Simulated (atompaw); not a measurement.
# A PAW (atompaw) potential for Pm, from input to tests

Aim: build the potential from the settings below, then test how well it stands in for the atom: scattering, ghost states and the plane-wave cutoff that it needs.

Method: atompaw 4.2.0.5, LDA (PW92), scalar-relativistic.

13 further runs of the same task are left out: 7 that didn't finish, 6 set aside as unsound or not needed.

## (1) Starting point

The settings as typed:

```
element                 : promethium (Pm, Z = 61)
type                    : PAW
frozen core             : [Kr] 4d10
valence charge          : 15
reference configuration : 4f4 5s2 5p6 5d1 6s2 6p0
partial waves           : 5s (bound): rc 1.90 bohr; 6s (bound): rc 2.10 bohr; 5p (bound): rc 1.95 bohr; 6p (bound, empty): rc 2.35 bohr; 5d (bound): rc 2.30 bohr; 5d channel at 4.15 Ry: rc 2.35 bohr; 4f (bound): rc 0.90 bohr; 4f channel at 2.3 Ry: rc 0.90 bohr
local potential         : bessel scheme, radius 2.10 bohr
core correction         : smooth core density matched at 1.75 bohr
augmentation charge     : sinc compensation charge, radius 2.10 bohr; PAW radius 2.35 bohr; waves and projectors: custom polynom vanderbiltortho
```

The outer shells as boxes (Hund's rule for the drawing; the calculation is spin-unpolarised):

```
[Kr] core
4d [↑↓][↑↓][↑↓][↑↓][↑↓]
4f [↑ ][↑ ][↑ ][↑ ][  ][  ][  ]
5s [↑↓]
5p [↑↓][↑↓][↑↓]
5d [↑ ][  ][  ][  ][  ]
6s [↑↓]
6p [  ][  ][  ]
```

## (2) Generating the potential

The input, Pm.input:

```
Pm 61
LDA-PW scalarrelativistic loggrid 2001 logderivrange -5 5 251
6 6 5 4 0 0
6 1 0
5 2 1
4 3 4
0 0 0
c
c
c
c
v
v
c
c
c
v
v
c
c
v
v
3
2.35 2.10 2.10 1.75
n
n
y
4.15
n
y
2.3
n
custom polynom vanderbiltortho sinc
bessel
1.90
2.10
1.95
2.35
2.30
2.35
0.90
0.90
PWSCFOUT
UPFDX 0.0125d0 UPFXMIN -7.d0 UPFZMESH 61.d0
END
```

Run with:

```sh
$ atompaw < Pm.input > Pm.log
```

Output in the file Pm (summary file):

```text
 Completed calculations for Pm (AE)

 Exchange-correlation type: LDA, Perdew-Wang correlation

 Radial integration grid is logarithmic 
 r0 =   1.1058793E-04 h =   6.7458638E-03   n =      2001 rmax =   8.0000000E+01

 Scalar relativistic calculation

 AEatom converged in  36 iterations
   nz     =  61.00
   delta  =       5.184230389059E-17

 All Electron Orbital energies:         
  n  l      occupancy      energy
  1  0      2.0000000E+00 -3.3064291E+03
  2  0      2.0000000E+00 -5.3807468E+02
  3  0      2.0000000E+00 -1.1774133E+02
  4  0      2.0000000E+00 -2.3780347E+01
  5  0      2.0000000E+00 -3.3327141E+00
  6  0      2.0000000E+00 -2.9933920E-01
  2  1      6.0000000E+00 -4.8078032E+02
  3  1      6.0000000E+00 -9.9751199E+01
  4  1      6.0000000E+00 -1.7861502E+01
  5  1      6.0000000E+00 -1.8692747E+00
  6  1      0.0000000E+00 -1.0288725E-01
  3  2      1.0000000E+01 -7.5031059E+01
  4  2      1.0000000E+01 -9.4963541E+00
  5  2      1.0000000E+00 -2.1892539E-01
  4  3      4.0000000E+00 -5.6561994E-01

 Total energy
   Total                    :   -20026.84947194063352

 ---
 Completed calculations for Pm (SC)

 Exchange-correlation type: LDA, Perdew-Wang correlation

 Radial integration grid is logarithmic 
 r0 =   1.1058793E-04 h =   6.7458638E-03   n =      2001 rmax =   8.0000000E+01

 Scalar relativistic calculation

 SCatom converged in   2 iterations
   nz     =  61.00
   delta  =       6.567557705482E-17

 Valence Electron Orbital energies:         
  n  l      occupancy      energy
   5  0      2.0000000E+00 -3.3327141E+00
   6  0      2.0000000E+00 -2.9933920E-01
   5  1      6.0000000E+00 -1.8692747E+00
   6  1      0.0000000E+00 -1.0288724E-01
   5  2      1.0000000E+00 -2.1892539E-01
   4  3      4.0000000E+00 -5.6561994E-01

 Total energy
   Total                    :   -20026.84947194539927
   Valence                  :     -554.48118015032605

 PAW parameters: 
       lmax =            3
         rc =    2.3646744154388086     
        irc =         1479
   rc_shape =    2.1084539990157189     
    rc_vloc =    2.1084539990157189     
    rc_core =    1.7573485646699991     
   Vloc: truncated form - Vps(r)=A.sin(qr)/r for r<rc
   Projector type: polynomial pseudization + Vanderbilt ortho.
   Sinc^2 compensation charge shape zeroed at   2.1085E+00

 Number of basis functions     8
 No.   n  nodes  l      Energy         Cp coeff         Occ
  1    5    4    0   -0.3332714E+01 -0.6339866E+01  0.2000000E+01
  2    6    5    0   -0.2993392E+00  0.3193923E+02  0.2000000E+01
  3    5    3    1   -0.1869275E+01  0.5308475E+01  0.6000000E+01
  4    6    4    1   -0.1028872E+00  0.1965028E+03  0.0000000E+00
  5    5    2    2   -0.2189254E+00  0.7856840E+01  0.1000000E+01
  6  999    3    2    0.4150000E+01  0.3042807E+01  0.0000000E+00
  7    4    0    3   -0.5656199E+00 -0.4811759E+00  0.4000000E+01
  8  999    1    3    0.2300000E+01 -0.1674842E+01  0.0000000E+00

 Eigenvalues of overlap operator (in the basis of projectors):
    1        2.30313488E-01
    2        9.44427941E-01
    3        1.63556405E+00
    4        1.84659017E+00
    5        1.19620275E+01
    6        2.40793767E+01
    7        5.24450170E+01
    8        6.30411409E+02

 Orbital leakage outside PAW augmentation regions
   orb  is_core?  %out_of_sphere
   1 0    T           0.00
   2 0    T           0.00
   3 0    T           0.00
   4 0    T           0.00
   5 0    F           3.80
   6 0    F          92.37
   2 1    T           0.00
   3 1    T          -0.00
   4 1    T           0.00
   5 1    F          11.28
   6 1    F          96.96
   3 2    T           0.00
   4 2    T           0.00
   5 2    F          58.05
   4 3    F           2.44

 Summary of PAW energies
   Total valence energy     :   -554.48118822963431
   Smooth energy            :    116.06456225747341
   One center               :   -670.54575048710774
   Smooth kinetic           :     87.24511051900048
   Vloc energy              :     30.24926241734882
   Smooth exch-corr         :    -18.01000356628525
   One-center xc            :   -424.41846492588508
```

Run time: 15 s. Hardware: 1 thread of Intel Xeon Platinum 8488C, shared host.

Partial waves on a coarse radial grid (AE all-electron, PS pseudo):

| r (bohr) | 4f AE | 4f PS | 6p AE | 6p PS |
| --- | --- | --- | --- | --- |
| 0.090 | 0.0430 | 0.0016 | -0.0158 | 0.0023 |
| 0.181 | 0.2521 | 0.0235 | 0.0779 | 0.0092 |
| 0.271 | 0.5295 | 0.1029 | 0.0254 | 0.0203 |
| 0.362 | 0.7697 | 0.2677 | -0.0650 | 0.0351 |
| 0.452 | 0.9265 | 0.4993 | -0.1126 | 0.0527 |
| 0.542 | 1.0054 | 0.7395 | -0.1076 | 0.0723 |
| 0.633 | 1.0253 | 0.9156 | -0.0657 | 0.0930 |
| 0.723 | 1.0060 | 0.9822 | -0.0077 | 0.1135 |
| 0.813 | 0.9631 | 0.9620 | 0.0523 | 0.1328 |
| 0.904 | 0.9067 | 0.9067 | 0.1058 | 0.1501 |
| 0.994 | 0.8449 | 0.8449 | 0.1474 | 0.1640 |
| 1.085 | 0.7808 | 0.7808 | 0.1765 | 0.1740 |
| 1.175 | 0.7185 | 0.7185 | 0.1927 | 0.1792 |
| 1.265 | 0.6589 | 0.6589 | 0.1977 | 0.1793 |
| 1.356 | 0.6021 | 0.6021 | 0.1928 | 0.1740 |
| 1.446 | 0.5499 | 0.5499 | 0.1800 | 0.1634 |
| 1.537 | 0.5011 | 0.5011 | 0.1606 | 0.1476 |
| 1.627 | 0.4569 | 0.4569 | 0.1366 | 0.1273 |
| 1.717 | 0.4164 | 0.4164 | 0.1089 | 0.1029 |
| 1.808 | 0.3791 | 0.3791 | 0.0785 | 0.0751 |
| 1.898 | 0.3456 | 0.3456 | 0.0467 | 0.0451 |
| 1.988 | 0.3152 | 0.3152 | 0.0142 | 0.0135 |
| 2.079 | 0.2872 | 0.2872 | -0.0189 | -0.0191 |
| 2.169 | 0.2622 | 0.2622 | -0.0514 | -0.0515 |
| 2.260 | 0.2392 | 0.2392 | -0.0837 | -0.0837 |
| 2.350 | 0.2186 | 0.2186 | -0.1147 | -0.1147 |

## (3) Scattering by logarithmic derivatives

Taken from the files of the generation run. The phase is arctan(r·u′/u) with u = r·R, unwrapped, with energies in Ry. A pole is an energy at which the radial function vanishes at the test radius. The pseudo phase is shifted by a multiple of π to meet the all-electron one at the reference energy. Levels narrower than the energy grid can be missing from the poles. The last column is the largest difference on the grid between −1 and +1 Ry.

| channel | radius (bohr) | reference (Ry) | poles AE | poles PS | window around the reference with phases within 0.05 rad (Ry) | largest difference near zero (rad) |
| --- | --- | --- | --- | --- | --- | --- |
| s | 2.37 | -0.30 | -2.95 | -2.95 | the whole range | 0.001 |
| p | 2.37 | -0.10 | -1.12 | -1.12 | the whole range | 0.000 |
| d | 2.37 | -0.22 | 1.70 | 1.71 | the whole range | 0.000 |
| f | 2.37 | -0.57 | -0.45 | -0.45 | the whole range | 0.001 |

Phases (rad) along the scan:

| E (Ry) | f AE | f PS | p AE | p PS |
| --- | --- | --- | --- | --- |
| -5.00 | 1.393 | 1.393 | 1.333 | 1.333 |
| -4.52 | 1.384 | 1.384 | 1.309 | 1.309 |
| -4.04 | 1.375 | 1.375 | 1.275 | 1.275 |
| -3.56 | 1.363 | 1.364 | 1.219 | 1.219 |
| -3.08 | 1.350 | 1.350 | 1.111 | 1.111 |
| -2.60 | 1.333 | 1.333 | 0.794 | 0.794 |
| -2.12 | 1.310 | 1.310 | -0.613 | -0.613 |
| -1.64 | 1.276 | 1.276 | -1.377 | -1.377 |
| -1.16 | 1.206 | 1.206 | -1.562 | -1.562 |
| -0.68 | 0.440 | 0.441 | -1.649 | -1.649 |
| -0.20 | -1.770 | -1.769 | -1.709 | -1.709 |
| 0.28 | -1.889 | -1.888 | -1.762 | -1.762 |
| 0.76 | -1.990 | -1.990 | -1.819 | -1.819 |
| 1.24 | -2.143 | -2.142 | -1.890 | -1.890 |
| 1.72 | -2.447 | -2.446 | -1.993 | -1.993 |
| 2.20 | -3.130 | -3.130 | -2.168 | -2.169 |
| 2.68 | -3.923 | -3.922 | -2.528 | -2.530 |
| 3.16 | -4.303 | -4.301 | -3.242 | -3.248 |
| 3.64 | -4.478 | -4.476 | -3.917 | -3.923 |
| 4.12 | -4.577 | -4.574 | -4.244 | -4.248 |
| 4.60 | -4.642 | -4.638 | -4.404 | -4.408 |

## (4) Cutoff and ghost test in a Bessel basis

This step uses the generator's waves and projectors in a separate script. Basis: spherical Bessel functions vanishing at 20 bohr, q² up to the cutoff; potential fixed at the reference.

All-electron valence levels (Ry): 5s -3.3327, 6s -0.2993, 5p -1.8693, 6p -0.1029, 5d -0.2189, 4f -0.5656. The lowest levels of each channel (Ry) by cutoff; the last column sums, over occupied levels, occupation times the distance from the level at 400 Ry. A positive value at high cutoff is not a bound level.

| cutoff (Ry) | s #1 | s #2 | p #1 | p #2 | d #1 | f #1 | Σ f·Δε (mRy) |
| --- | --- | --- | --- | --- | --- | --- | --- |
| 8 | -3.3277 | -0.2978 | -1.7427 | -0.0975 | -0.1828 | 0.0961 | 3455.3 |
| 25 | -3.3327 | -0.2993 | -1.8691 | -0.1028 | -0.2188 | 0.0960 | 2647.3 |
| 50 | -3.3327 | -0.2993 | -1.8693 | -0.1029 | -0.2189 | 0.0959 | 2645.9 |
| 100 | -3.3327 | -0.2993 | -1.8693 | -0.1029 | -0.2189 | -0.3898 | 702.8 |
| 180 | -3.3327 | -0.2993 | -1.8693 | -0.1029 | -0.2189 | -0.5575 | 32.1 |
| 230 | -3.3327 | -0.2993 | -1.8693 | -0.1029 | -0.2189 | -0.5639 | 6.3 |
| 400 | -3.3327 | -0.2993 | -1.8693 | -0.1029 | -0.2189 | -0.5655 | 0.0 |

The sum stays within 10 mRy from 230 Ry and within 1 mRy only somewhere over 300 Ry. The sum leaves out empty levels, which can need more. Ghost test: no level below the all-electron spectrum of its channel (s, p, d, f tested).

## (5) Results

```
                                                quantity                                               value
               cutoffs for 10 and 1 mRy, occupied levels                              230 Ry and over 300 Ry
                                            bound ghosts                                          none found
largest phase difference near zero energy, channels read                                           0.001 rad
         lowest eigenvalue of the overlap (Bessel basis)                                           0.196 (s)
        share of valence orbitals outside the PAW sphere  5s 4 %, 6s 92 %, 5p 11 %, 6p 97 %, 5d 58 %, 4f 2 %
                                                UPF file                                             written
```

**Reading.** The potential is very hard: the looser tolerance needs 230 Ry. The tighter tolerance needs over 300 Ry, and converged work needs a cutoff nearer that. The slowest occupied level is 4f: taken alone it needs 260 Ry to come within 1 mRy, against 15 Ry for 5p. It is free of bound ghosts as far as tested. Near zero energy the phases of the channels with partial waves agree within 0.001 rad. These are tests on the free atom; a crystal test is still owed.
